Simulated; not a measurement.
# Sb started on a K site and Sb started on a K site in perovskite KNbO3, 40 atoms, charge 0, part 2 of 3

unnamed code, PAW. The steps go on from the part before.

**3. HSE06 single point**

in.yaml

```yaml
crystal:
  lattice:
    - [7.972960, 0.000000, 0.000000]
    - [0.000000, 7.972960, 0.000000]
    - [0.000000, 0.000000, 7.972960]
  atoms:
    - { symbol: Sb, position: [0.001207, 0.000986, 0.083212] }
    - { symbol: Sb, position: [0.501484, 0.501168, 0.583182] }
    - { symbol: K, position: [0.000186, 0.000247, 0.514487] }
    - { symbol: K, position: [0.000228, 0.500221, 0.005960] }
    - { symbol: K, position: [0.000478, 0.500268, 0.505850] }
    - { symbol: K, position: [0.500362, 0.000158, 0.005628] }
    - { symbol: K, position: [0.500450, 0.000437, 0.505789] }
    - { symbol: K, position: [0.500522, 0.500166, 0.014579] }
    - { symbol: Nb, position: [0.260087, 0.259842, 0.262146] }
    - { symbol: Nb, position: [0.242150, 0.241994, 0.761872] }
    - { symbol: Nb, position: [0.255838, 0.745936, 0.262204] }
    - { symbol: Nb, position: [0.246214, 0.755737, 0.762209] }
    - { symbol: Nb, position: [0.746129, 0.255639, 0.262245] }
    - { symbol: Nb, position: [0.755932, 0.246087, 0.762196] }
    - { symbol: Nb, position: [0.742173, 0.741963, 0.261876] }
    - { symbol: Nb, position: [0.760150, 0.759980, 0.762168] }
    - { symbol: O, position: [0.259058, 0.258778, 0.994453] }
    - { symbol: O, position: [0.238676, 0.238460, 0.493851] }
    - { symbol: O, position: [0.260547, 0.739107, 0.994866] }
    - { symbol: O, position: [0.239316, 0.760363, 0.494890] }
    - { symbol: O, position: [0.739272, 0.260441, 0.994899] }
    - { symbol: O, position: [0.760485, 0.238900, 0.494922] }
    - { symbol: O, position: [0.738722, 0.738431, 0.993968] }
    - { symbol: O, position: [0.758858, 0.759002, 0.494558] }
    - { symbol: O, position: [0.999664, 0.231101, 0.218595] }
    - { symbol: O, position: [0.000888, 0.252394, 0.751415] }
    - { symbol: O, position: [0.000754, 0.769373, 0.218684] }
    - { symbol: O, position: [0.999843, 0.748258, 0.751035] }
    - { symbol: O, position: [0.499707, 0.248186, 0.251044] }
    - { symbol: O, position: [0.500857, 0.269564, 0.718657] }
    - { symbol: O, position: [0.500805, 0.752441, 0.251375] }
    - { symbol: O, position: [0.499803, 0.731050, 0.718685] }
    - { symbol: O, position: [0.231227, 0.999488, 0.218646] }
    - { symbol: O, position: [0.252588, 0.000693, 0.751382] }
    - { symbol: O, position: [0.248374, 0.499520, 0.251002] }
    - { symbol: O, position: [0.269687, 0.500646, 0.718631] }
    - { symbol: O, position: [0.769590, 0.000529, 0.218446] }
    - { symbol: O, position: [0.748313, 0.999657, 0.751192] }
    - { symbol: O, position: [0.752607, 0.500622, 0.251618] }
    - { symbol: O, position: [0.731551, 0.499653, 0.718415] }
  symmetry: { detect: false }
kpoints:
  mp_grid: { grid: [1, 1, 1], shift: [0.25, 0.25, 0.25] }
hamiltonian:
  xc: hse06
scf:
  occupations: { method: fermi_dirac, width: 0.01 }
output:
  forces: true
  eigenvalues: true
  populations: true
  eigenstates: { kpoints: [[0.25, 0.25, 0.25]], e_range: [-6.0, 6.0], localisation: true }
```

Run with:

```console
$ dft run in.yaml --threads 8 --pin off --max-ram 13300MiB --runs-dir r --events-out ev --progress --plain
```

Output:

```text
Pseudopotentials: kind: paw
Functional definition: HSE06
  parameter a = 0.25
  parameter omega = 0.11/bohr
  exchange = pbe_x - a*pbe_x_sr(omega) + a*exact_x_sr(omega)
  correlation = pbe_c
Crystal: 40 atoms, lattice volume = 506.826 Å³
Basis set: ecut = 420 eV, 9843 PW (Γ), exchange–correlation on 108×108×108 points (8 copies of the dense FFT grid, shifted against one another)
Bands: 206, of which v1, the nominal top of the filled ones, is band 166 counted from 1 (165 counted from 0)
Symmetry: 1 space group operations
k-points: 1
Non-local potential: Sb, projectors of the file, l = 0: 2, l = 1: 2, l = 2: 2, l = 3: 2
Non-local potential: K, projectors of the file, l = 0: 3, l = 1: 2, l = 2: 2
Non-local potential: Nb, projectors of the file, l = 0: 3, l = 1: 2, l = 2: 2, l = 3: 1
Non-local potential: O, projectors of the file, l = 0: 2, l = 1: 2, l = 2: 1
PAW form: soft (Blöchl's): semilocal exchange-correlation on the pseudo side does not see the compensation charge
PAW frozen core: Sb, regenerated for the run's functional, and the local potential with it (the file was generated under x = pbe(κ = 0.804, μ = 0.2195149727645171), c = pbe(β = 0.06672455060314922))
PAW frozen core: K, regenerated for the run's functional, and the local potential with it (the file was generated under x = pbe(κ = 0.804, μ = 0.2195149727645171), c = pbe(β = 0.06672455060314922))
PAW frozen core: Nb, regenerated for the run's functional, and the local potential with it (the file was generated under x = pbe(κ = 0.804, μ = 0.2195149727645171), c = pbe(β = 0.06672455060314922))
PAW frozen core: O, regenerated for the run's functional, and the local potential with it (the file was generated under x = pbe(κ = 0.804, μ = 0.2195149727645171), c = pbe(β = 0.06672455060314922))
PAW one-centre angular grid: Sb, 590 points (default); XC on 64 Gauss nodes
PAW one-centre angular grid: K, 110 points (default); XC on 64 Gauss nodes
PAW one-centre angular grid: Nb, 590 points (default); XC on 64 Gauss nodes
PAW one-centre angular grid: O, 110 points (default); XC on 96 Gauss nodes
Initial density: superposition of atomic densities (neutral atoms: chi_scale 0, normalization atom), corrected by the library's trained network
Initial wavefunctions: pseudopotential atomic-orbital guess
Functional: x = pbe(κ = 0.804, μ = 0.2195149727645171), c = pbe(β = 0.06672455060314922), warm-up for x = pbe(κ = 0.804, μ = 0.2195149727645171) + 0.25 (exact − pbe) at short range (hse, ω = 0.20786987370883472 Å⁻¹), c = pbe(β = 0.06672455060314922); HSE06 as pw.x's `hse` composes it (authors' and Libxc's form: `xc: wpbeh`)
SCF iter   1: F=—  HF=-72265.516644 eV  |F-HF|=—  |Δ(HF+E_count)|=         —  Δρ=1.22e-2  dr2=5.31e-1  ethr=1.77e-3  ⟨swp⟩=11.0  Hψ=921  notcnv=0
preconditioner: auto → none  [insulator: Δε(μ)=0.507 eV  Ē_g=12.273 eV  σ=0.010 eV  W_gap=1.00  n_scr=146 (ndim 8)  ℏωp=25.3 eV  f_vac=0.016  D(μ)=0.00/eV (n_scr^D=0)]
SCF iter   2: F=—  HF=-72265.460039 eV  |F-HF|=—  |Δ(HF+E_count)|=   5.66e-2  Δρ=8.73e-3  dr2=4.33e-1  ethr=1.60e-4  ⟨swp⟩=7.0  Hψ=582  notcnv=0  defer=3
SCF iter   3: F=—  HF=-72265.415449 eV  |F-HF|=—  |Δ(HF+E_count)|=   4.46e-2  Δρ=4.97e-3  dr2=2.06e-1  ethr=1.30e-4  ⟨swp⟩=7.0  Hψ=555  notcnv=0  defer=2
SCF iter   4: F=—  HF=-72265.397119 eV  |F-HF|=—  |Δ(HF+E_count)|=   1.83e-2  Δρ=3.63e-3  dr2=7.98e-2  ethr=6.21e-5  ⟨swp⟩=7.0  Hψ=479  notcnv=0  defer=1
iter 5 solved again at ethr=1.80e-6 eV; its pass at ethr=2.40e-5 eV (dr2=5.97e-3 eV) is discarded
SCF iter   5: F=—  HF=-72265.384351 eV  |F-HF|=—  |Δ(HF+E_count)|=   1.28e-2  Δρ=1.25e-3  dr2=5.66e-3  ethr=1.80e-6  ⟨swp⟩=4.0  Hψ=878  notcnv=0  defer=4
SCF iter   6: F=—  HF=-72265.383964 eV  |F-HF|=—  |Δ(HF+E_count)|=   3.87e-4  Δρ=5.84e-4  dr2=1.55e-3  ethr=1.71e-6  ⟨swp⟩=8.0  Hψ=504  notcnv=0  defer=1
SCF iter   7: F=—  HF=-72265.383942 eV  |F-HF|=—  |Δ(HF+E_count)|=   2.25e-5  Δρ=2.48e-4  dr2=3.11e-4  ethr=4.68e-7  ⟨swp⟩=3.0  Hψ=376  notcnv=0  defer=2
SCF iter   8: F=—  HF=-72265.383964 eV  |F-HF|=—  |Δ(HF+E_count)|=   2.20e-5  Δρ=1.55e-4  dr2=2.72e-4  ethr=9.37e-8  ⟨swp⟩=4.0  Hψ=387  notcnv=0
SCF iter   9: F=—  HF=-72265.383946 eV  |F-HF|=—  |Δ(HF+E_count)|=   1.84e-5  Δρ=7.70e-5  dr2=5.37e-5  ethr=8.19e-8  ⟨swp⟩=2.0  Hψ=377  notcnv=0
SCF iter  10: F=-72265.383936 eV  HF=-72265.383943 eV  |F-HF|=6.25e-6  |Δ(HF+E_count)|=   2.92e-6  Δρ=2.86e-5  dr2=7.82e-6  ethr=1.62e-8  ⟨swp⟩=2.0  Hψ=372  notcnv=0
SCF 1 stopped early in 10 iterations: F = -72265.383936 eV  dr2 = 7.82e-6
Initial density: handed on by an earlier stage of this run
Initial wavefunctions: those handed on with the density
Functional: x = pbe(κ = 0.804, μ = 0.2195149727645171) + 0.25 (exact − pbe) at short range (hse, ω = 0.20786987370883472 Å⁻¹), c = pbe(β = 0.06672455060314922); HSE06 as pw.x's `hse` composes it (authors' and Libxc's form: `xc: wpbeh`)
Exchange kernel: α = 0.2500, screened, ω = 0.2079 Å⁻¹, Wigner–Seitz truncation, v(0) = 776.4164 eV·Å³, q-mesh 1×1×1, nearest image of the exchange supercell L = 7.97 Å, pair-density grid 40×40×40, without the augmentation charges, whose exchange is taken in its separable form (sized by the pseudopotential files, 54×54×54 at the most)
Frozen-core exchange: fock
SCF iter   1: F=—  HF=-72291.188287 eV  |F-HF|=—  |Δ(HF+E_count)|=         —  Δρ=1.46e-2  dr2=1.75e0  ethr=2.36e-8  ⟨swp⟩=16.0  Hψ=1306  notcnv=0
preconditioner: auto → none  [insulator: Δε(μ)=1.013 eV  Ē_g=14.671 eV  σ=0.010 eV  W_gap=1.00  n_scr=146 (ndim 8)  ℏωp=25.3 eV  f_vac=0.014  D(μ)=0.00/eV (n_scr^D=0)]
SCF iter   2: F=—  HF=-72290.849371 eV  |F-HF|=—  |Δ(HF+E_count)|=   3.39e-1  Δρ=1.32e-2  dr2=8.31e-1  ethr=2.36e-8  ⟨swp⟩=8.0  Hψ=1146  notcnv=0
SCF iter   3: F=—  HF=-72290.677797 eV  |F-HF|=—  |Δ(HF+E_count)|=   1.72e-1  Δρ=3.08e-3  dr2=5.47e-2  ethr=2.36e-8  ⟨swp⟩=6.0  Hψ=1043  notcnv=0
SCF iter   4: F=—  HF=-72290.827132 eV  |F-HF|=—  |Δ(HF+E_count)|=   1.49e-1  Δρ=2.44e-3  dr2=3.85e-2  ethr=2.36e-8  ⟨swp⟩=5.0  Hψ=927  notcnv=0
SCF iter   5: F=—  HF=-72290.818576 eV  |F-HF|=—  |Δ(HF+E_count)|=   8.56e-3  Δρ=9.95e-4  dr2=1.18e-2  ethr=2.36e-8  ⟨swp⟩=5.0  Hψ=883  notcnv=0
SCF iter   6: F=—  HF=-72290.816815 eV  |F-HF|=—  |Δ(HF+E_count)|=   1.76e-3  Δρ=4.63e-4  dr2=1.60e-3  ethr=2.36e-8  ⟨swp⟩=5.0  Hψ=716  notcnv=0
SCF iter   7: F=—  HF=-72290.819786 eV  |F-HF|=—  |Δ(HF+E_count)|=   2.97e-3  Δρ=5.17e-4  dr2=1.99e-3  ethr=2.36e-8  ⟨swp⟩=5.0  Hψ=678  notcnv=0
SCF iter   8: F=—  HF=-72290.819517 eV  |F-HF|=—  |Δ(HF+E_count)|=   2.69e-4  Δρ=2.30e-4  dr2=8.76e-4  ethr=2.36e-8  ⟨swp⟩=4.0  Hψ=618  notcnv=0
SCF iter   9: F=—  HF=-72290.819419 eV  |F-HF|=—  |Δ(HF+E_count)|=   9.81e-5  Δρ=8.96e-5  dr2=1.21e-4  ethr=2.36e-8  ⟨swp⟩=3.0  Hψ=444  notcnv=0
SCF iter  10: F=—  HF=-72290.819675 eV  |F-HF|=—  |Δ(HF+E_count)|=   2.56e-4  Δρ=1.35e-4  dr2=1.26e-4  ethr=1.27e-8  ⟨swp⟩=4.0  Hψ=484  notcnv=0
SCF iter  11: F=-72290.819643 eV  HF=-72290.819694 eV  |F-HF|=5.12e-5  |Δ(HF+E_count)|=   1.96e-5  Δρ=6.69e-5  dr2=3.51e-5  ethr=1.27e-8  ⟨swp⟩=3.0  Hψ=374  notcnv=0
SCF 2 stopped early in 11 iterations: F = -72290.819643 eV  dr2 = 3.51e-5
  Residual-converged pass: ⟨swp⟩=4.0  Hψ=602  notcnv=0  max |occ|·‖R‖ = 4.5e-6 eV (tolerance 6.7e-6 eV)  dr2=3.48e-5  dr2_onsite=9.85e-7  max |Δocc| = 0.0e0
[... from here the SCF cycle lines were not kept, up to the last twenty ...]
hybrid outer 1: dexx = +1.706e-1 eV, tail = 2.53e-4 eV
SCF iter   1: F=—  HF=-72290.817820 eV  |F-HF|=—  |Δ(HF+E_count)|=         —  Δρ=6.86e-5  dr2=4.51e-5  ethr=3.81e-7  ⟨swp⟩=6.0  Hψ=456  notcnv=0
preconditioner: auto → none  [insulator: Δε(μ)=1.075 eV  Ē_g=14.419 eV  σ=0.010 eV  W_gap=1.00  n_scr=146 (ndim 8)  ℏωp=25.3 eV  f_vac=0.016  D(μ)=0.00/eV (n_scr^D=0)]
SCF iter   2: F=—  HF=-72290.817837 eV  |F-HF|=—  |Δ(HF+E_count)|=   1.68e-5  Δρ=8.59e-5  dr2=1.31e-4  ethr=1.27e-8  ⟨swp⟩=3.0  Hψ=457  notcnv=0
SCF iter   3: F=—  HF=-72290.817822 eV  |F-HF|=—  |Δ(HF+E_count)|=   1.50e-5  Δρ=2.60e-5  dr2=1.72e-6  ethr=1.27e-8  ⟨swp⟩=4.0  Hψ=400  notcnv=0
SCF iter   4: F=—  HF=-72290.817822 eV  |F-HF|=—  |Δ(HF+E_count)|=   2.64e-7  Δρ=1.30e-5  dr2=6.96e-7  ethr=4.51e-10  ⟨swp⟩=4.0  Hψ=500  notcnv=0  defer=4
SCF iter   5: F=—  HF=-72290.817822 eV  |F-HF|=—  |Δ(HF+E_count)|=   1.73e-7  Δρ=8.89e-6  dr2=1.28e-6  ethr=1.93e-10  ⟨swp⟩=4.0  Hψ=487  notcnv=0  defer=4
SCF iter   6: F=—  HF=-72290.817822 eV  |F-HF|=—  |Δ(HF+E_count)|=   2.08e-7  Δρ=3.30e-6  dr2=1.20e-7  ethr=1.93e-10  ⟨swp⟩=5.0  Hψ=393  notcnv=0
SCF iter   7: F=—  HF=-72290.817822 eV  |F-HF|=—  |Δ(HF+E_count)|=   1.35e-8  Δρ=1.64e-6  dr2=1.92e-8  ethr=3.32e-11  ⟨swp⟩=6.0  Hψ=419  notcnv=0
SCF iter   8: F=-72290.817822 eV  HF=-72290.817822 eV  |F-HF|=2.07e-9  |Δ(HF+E_count)|=   2.33e-9  Δρ=7.50e-7  dr2=2.86e-9  ethr=5.32e-12  ⟨swp⟩=6.0  Hψ=391  notcnv=0
SCF 3 converged in 8 iterations: F = -72290.817822 eV  dr2 = 2.86e-9
  Residual-converged pass: ⟨swp⟩=3.0  Hψ=388  notcnv=0  max |occ|·‖R‖ = 1.8e-6 eV (tolerance 2.0e-6 eV)  dr2=3.03e-9  dr2_onsite=1.23e-10  max |Δocc| = 0.0e0
hybrid outer 2: dexx = +1.211e-5 eV, tail = 3.47e-8 eV, Δε = 2.92e-3 eV (about 4.50e-5 eV left of the loop's levels), ΔF = 5.10e-3 eV/Å (tail 3.40e-4)
WARN: the filled states extend beyond the cell (their overlap across the Brillouin zone is 0.125, against 0 in a metal and nearly 1 for localised states). With one k-point a hybrid's gap, moments and forces can then be wrong. Use a denser k-mesh, or a larger cell for a defect
NSCF: frozen V_eff on 1 k-points
hybrid SCF converged: 2 outer / 19 inner (+10 warm-up), last move |dexx| = 1.21e-5 eV, tail = 3.47e-8 eV
Stability not checked: this state was not tested for a lower state beside it, because the functional holds exact exchange (a hybrid, or Hartree-Fock), whose exchange loop this test does not read (fock_operator; see scf.lower_state_search)
Free energy (F): -72290.817822 eV
Harris-Foulkes:  -72290.817822 eV  (|F-HF|=2.07e-9)
Internal energy: -72290.817822 eV  (E = F + TS)
E sigma→0 (E₀):  -72290.817822 eV
Fermi energy:    12.247101 eV
--- Per-component energies (eV) ---
  E_band       = -2411.340899
  E_kinetic    = 9361.811401
  E_local      = -21065.076742  (includes V_loc(G=0)·N_el)
  E_nonlocal   = 2835.820288
  E_hartree    = 7575.266633
  E_xc         = -3432.060540
  E_vxc        = -4111.811441  (∫ρ·V_xc dr)
  E_exx        = -984.806377  (= α·E_x^exact, valence–valence)
  E_paw        = -42106.895739  (= ΣΔE_a)
  E_vpaw       = -2613.063084  (= ΣTr[D̂ρ^β])
  E_aug_tail   = 0.058395  (compensation charges beyond the density's cutoff)
  E_ewald      = -24470.158596
  E_core_change = -4.776555  (= ΣΔE_core)
  E_smearing   = -0.000000  (= −TS)
  E_closure    = 0.000009  (closes the sum)
  Σ components = -72290.817822   (vs F -72290.817822, Δ=-1.46e-11)
--- Forces (eV/Å), atoms counted from 1 ---
  atom   1  Sb    -0.00687989    -0.00226299     0.50251709
  atom   2  Sb    -0.02758122    -0.01148470     0.50924295
  atom   3  K      0.00940167    -0.00144424    -0.01606361
  atom   4  K      0.01345348     0.00824673    -0.02417203
  atom   5  K      0.01002867     0.00563173    -0.02136183
  atom   6  K      0.01021632     0.00871109    -0.01463028
  atom   7  K      0.00375269     0.00094730    -0.01832434
  atom   8  K     -0.00633469     0.00169793    -0.01951789
  atom   9  Nb     0.10474711     0.11592388     0.16149533
  atom  10  Nb    -0.11622962    -0.11385739     0.17355107
  atom  11  Nb     0.09050790    -0.10209832     0.20421767
  atom  12  Nb    -0.10365092     0.06447288     0.19472270
  atom  13  Nb    -0.09801391     0.08002168     0.19204475
  atom  14  Nb     0.07191536    -0.11322982     0.21002373
  atom  15  Nb    -0.14182381    -0.12694812     0.18505354
  atom  16  Nb     0.11225491     0.11534682     0.16998436
  atom  17  O     -0.03299484    -0.03052760    -0.25987469
  atom  18  O      0.05374508     0.05419707    -0.28155654
  atom  19  O     -0.04434426     0.03836243    -0.29958266
  atom  20  O      0.03749317    -0.04267182    -0.30943249
  atom  21  O      0.03940576    -0.04108594    -0.30772117
  atom  22  O     -0.04153032     0.04242873    -0.30764558
  atom  23  O      0.05626412     0.05340720    -0.29533356
  atom  24  O     -0.02533780    -0.03260927    -0.27204962
  atom  25  O      0.02613046    -0.21689620    -0.05743461
  atom  26  O      0.03117901    -0.04163642     0.03989439
  atom  27  O      0.00142501     0.22251683    -0.05227984
  atom  28  O     -0.09031884     0.07554343     0.05469735
  atom  29  O     -0.07581496     0.06895461     0.05416389
  atom  30  O     -0.00045033     0.22637375    -0.05381007
  atom  31  O      0.03701547    -0.04787460     0.04132753
  atom  32  O      0.02340298    -0.20601548    -0.05702046
  atom  33  O     -0.21190250     0.02445993    -0.05943755
  atom  34  O     -0.04060727     0.03207002     0.03947488
  atom  35  O      0.07121392    -0.07747390     0.05538707
  atom  36  O      0.22242101    -0.00299853    -0.05551264
  atom  37  O      0.22216644     0.00689742    -0.04492545
  atom  38  O      0.07844969    -0.08602039     0.05313364
  atom  39  O     -0.04724313     0.03560171     0.03867496
  atom  40  O     -0.21553745     0.01530868    -0.05206609
  max |Σ_I F_I| component: 1.46e-4 eV/Å
--- Band table (eV) ---
  k-point 0: bands = ["-49.2077", "-49.2068", "-49.1579", "-49.1563", "-49.0239", "-49.0228", "-49.0207", "-49.0199", "-24.2848", "-24.2833", "-24.1636", "-24.1613", "-24.1585", "-24.1562", "-24.0564", "-24.0545", "-24.0392", "-24.0370", "-24.0123", "-24.0098", "-23.9905", "-23.9887", "-23.9627", "-23.9613", "-23.7942", "-23.7908", "-23.7863", "-23.7843", "-23.7645", "-23.7577", "-23.7558", "-23.7481", "-21.5587", "-21.5577", "-21.5002", "-21.4991", "-21.4633", "-21.4615", "-21.4574", "-21.4564", "-21.3883", "-21.3874", "-21.2507", "-21.2449", "-21.2373", "-21.2365", "-21.0825", "-21.0790", "-11.3239", "-11.2909", "-10.7018", "-10.6965", "-10.6163", "-10.5661", "-10.2330", "-10.2244", "-10.2138", "-10.1567", "-10.1465", "-10.1012", "-9.8450", "-9.8017", "-9.7208", "-9.7080", "-9.6749", "-9.6409", "-9.5701", "-9.5435", "-9.3904", "-9.3599", "-9.3394", "-9.3130", "-3.6103", "-3.5850", "-3.5392", "-3.5180", "-3.5060", "-3.4775", "-3.4678", "-3.4674", "-3.4639", "-3.4375", "-3.4329", "-3.4187", "-3.3369", "-3.3357", "-3.2970", "-3.2850", "-3.2811", "-3.2690", "-0.0871", "0.0242", "2.6202", "2.6623", "2.7240", "2.7616", "3.0396", "3.0449", "3.1016", "3.1108", "3.1432", "3.3134", "3.3423", "3.4098", "3.4683", "3.7170", "3.7175", "3.8180", "3.9128", "3.9153", "4.0787", "4.1891", "4.2799", "4.3241", "4.5548", "4.6259", "4.7239", "4.7294", "4.7848", "4.9164", "4.9764", "5.0281", "5.0802", "5.1109", "5.2967", "5.3849", "5.3888", "5.4400", "5.5544", "5.5833", "5.6214", "5.7244", "5.8423", "5.8661", "5.9969", "6.0522", "6.0737", "6.1449", "6.2405", "6.2570", "6.2746", "6.2954", "6.3835", "6.4512", "6.4905", "6.5138", "6.6746", "6.7006", "6.7105", "6.7432", "6.7748", "6.8420", "6.8434", "6.8558", "6.9073", "6.9604", "7.3404", "7.3616", "7.3670", "7.4688", "7.6156", "7.6597", "7.9800", "8.1858", "11.6747", "11.7108", "12.7863", "12.7992", "12.8104", "12.8935", "13.4110", "13.4361", "13.5071", "13.5638", "13.8083", "13.8639", "13.8784", "13.9454", "14.4194", "14.4634", "14.4757", "14.5023", "14.5343", "14.5909", "14.7847", "14.7946", "14.9776", "15.0558", "15.2391", "15.4212", "15.4737", "15.5048", "15.9982", "16.1027", "16.8896", "16.8951", "16.8988", "16.9982", "17.0040", "17.3917", "17.6716", "17.8022", "18.1457", "18.3939", "18.4421", "18.6114"]
--- Löwdin populations: 40 sites ---
  site symbol       q [e]
     0     Sb     13.4864
     1     Sb     13.4864
     2      K      8.2033
     3      K      8.1945
     4      K      8.1945
     5      K      8.1945
     6      K      8.1945
     7      K      8.2033
     8     Nb     11.4947
     9     Nb     11.5011
    10     Nb     11.5314
    11     Nb     11.5315
    12     Nb     11.5321
    13     Nb     11.5320
    14     Nb     11.5014
    15     Nb     11.4950
    16      O      6.7394
    17      O      6.7434
    18      O      6.7393
    19      O      6.7393
    20      O      6.7396
    21      O      6.7395
    22      O      6.7439
    23      O      6.7398
    24      O      6.8219
    25      O      6.6872
    26      O      6.8205
    27      O      6.6887
    28      O      6.6886
    29      O      6.8207
    30      O      6.6876
    31      O      6.8218
    32      O      6.8218
    33      O      6.6875
    34      O      6.6889
    35      O      6.8206
    36      O      6.8205
    37      O      6.6888
    38      O      6.6875
    39      O      6.8219
  spilling = 0.005196 (of n_electrons = 332.000000)
```

It took 35 s on 8 threads of AMD EPYC 9R45, shared host; peak memory 2.3 GiB.

The program warns that the k points sampled are too few to trust the gap.

At the single k point (¼, ¼, ¼) the filled levels end at 11.711 eV and the empty ones begin at 12.786 eV, a spacing of 1.08 eV.

The states next to the gap (eigenstates.tsv), from the top filled level:

| level (eV) | spin | filling | atoms sharing it | main element | its share | largest atom |
| --- | --- | --- | --- | --- | --- | --- |
| -0.04 | both | 2.00 | 16.0 | Nb | 0.68 | – |
| 0.00 | both | 2.00 | 15.7 | Nb | 0.68 | – |
| 1.08 | both | 0.00 | 17.1 | Nb | 0.65 | Nb16 (0.10) |
| 1.09 | both | 0.00 | 16.4 | Nb | 0.66 | Nb10 (0.10) |
| 1.10 | both | 0.00 | 17.3 | Nb | 0.65 | – |
| 1.18 | both | 0.00 | 16.8 | Nb | 0.66 | – |

The largest force by HSE06 is 0.51 eV/Å, on Sb2: the geometry is not this level's minimum.

(Part 2 of 3 ends here.)
